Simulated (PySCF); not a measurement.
# CH2BrCl (bromochloromethane): BLYP/def2-SVPD

What is the vertical ionisation energy of CH2BrCl (bromochloromethane) at BLYP/def2-SVPD? Input form: a Python script.

The calculation is run with PySCF 2.14.0.

1 further run of the same task is left out (set aside as unsound or not needed).

## Step 1: The system as given

The species is CH2BrCl (5 atoms), meant as a singlet with charge 0. As SMILES, `ClCBr`. The coordinates come from a PBE0-D4/def2-TZVP relaxation.

Bond lengths: Cl1–C2 1.755 Å, C2–Br3 1.930 Å, C2–H4 1.085 Å, C2–H5 1.085 Å. Angles: Cl1–C2–Br3 113.3°, Cl1–C2–H4 108.8°, Cl1–C2–H5 108.8°, Br3–C2–H4 107.1°, Br3–C2–H5 107.1°, H4–C2–H5 111.8°.

## Step 2: A single-point energy at BLYP/def2-SVPD

input.py reads:

```python
# ClCBr
from pyscf import gto, dft

mol = gto.M(
    atom=[
    ('Cl', (-1.615160, 0.158590, 0.518920)),
    ('C', (0.000480, 0.049280, -0.158560)),
    ('Br', (1.312450, -0.602100, 1.097990)),
    ('H', (0.318120, 1.039590, -0.466820)),
    ('H', (-0.015900, -0.645360, -0.991530)),
],
    basis='def2-svpd',
    spin=0,
    max_memory=1860,
    verbose=3,
)

mf = dft.RKS(mol)
mf.xc = 'blyp'
mf.grids.level = 5
mf.conv_tol = 1e-10
mf.kernel()
if not mf.converged:
    mf = mf.newton().run(mf.mo_coeff, mf.mo_occ)

e_tot = mf.e_tot
print(f'total energy: {e_tot:.8f} hartree')
```

Launch:

```console
$ OMP_NUM_THREADS=1 python input.py
```

Standard output:

```text
converged SCF energy = -3073.18138277546
total energy: -3073.18138278 hartree
```

Wall time 17 s (1 thread of Arm Neoverse V2, shared host); peak memory 0.54 GiB.

## Step 3: The doublet cation at the same level

input.py reads:

```python
from pyscf import gto, dft

system = gto.M(
    atom='''
Cl    -3.052210     0.299692     0.980617
C      0.000907     0.093126    -0.299635
Br     2.480171    -1.137804     2.074900
H      0.601160     1.964540    -0.882162
H     -0.030047    -1.219554    -1.873720
''',
    charge=1,
    max_memory=1860,
    basis='def2-svpd',
    spin=1,
    unit='bohr',
    verbose=3,
)

calc0 = dft.UKS(system)
calc0.xc = 'blyp'
calc0.grids.level = 5
calc0.conv_tol = 1e-10
calc0.kernel()
if not calc0.converged:
    calc0 = calc0.newton().run(calc0.mo_coeff, calc0.mo_occ)

e_tot = calc0.e_tot
print(f'total energy: {e_tot:.8f} hartree')
```

Launch:

```console
$ OMP_NUM_THREADS=1 python input.py
```

Standard output:

```text
WARN: HOMO -0.281754203636443 >= LUMO -0.281754203636442

SCF not converged.
SCF energy = -3072.80611483095 after 50 cycles  <S^2> = 0.7509731  2S+1 = 2.0009729
converged SCF energy = -3072.80611483248  <S^2> = 0.75097309  2S+1 = 2.0009729
total energy: -3072.80611483 hartree
```

It took 58 s on 1 thread of Arm Neoverse V2, shared host; peak memory 0.74 GiB.

## Step 4: Results

Level: BLYP/def2-SVPD.

```
                                          quantity           value
                     singlet CH2BrCl: total energy  -3073.18138 Eh
                    singlet CH2BrCl: dipole moment          1.48 D
                      singlet CH2BrCl: HOMO energy        -6.91 eV
                      singlet CH2BrCl: LUMO energy        -1.74 eV
                    singlet CH2BrCl: HOMO–LUMO gap         5.17 eV
                      doublet cation: total energy  -3072.80611 Eh
doublet cation: HOMO energy (highest over α and β)       -13.56 eV
 doublet cation: LUMO energy (lowest over α and β)       -13.48 eV
                              doublet cation: ⟨S²⟩           0.751
vertical ionisation energy (to the doublet cation)       10.212 eV
```

What this shows: Removing an electron at fixed nuclei costs 10.21 eV (985 kJ/mol). The negative HOMO energy of the first species, 6.91 eV, lies 3.30 eV below that difference. Mulliken charges (doublet cation) run from +0.03 on Cl1 to +0.41 on Br3; in a basis this large or diffuse they mean little.
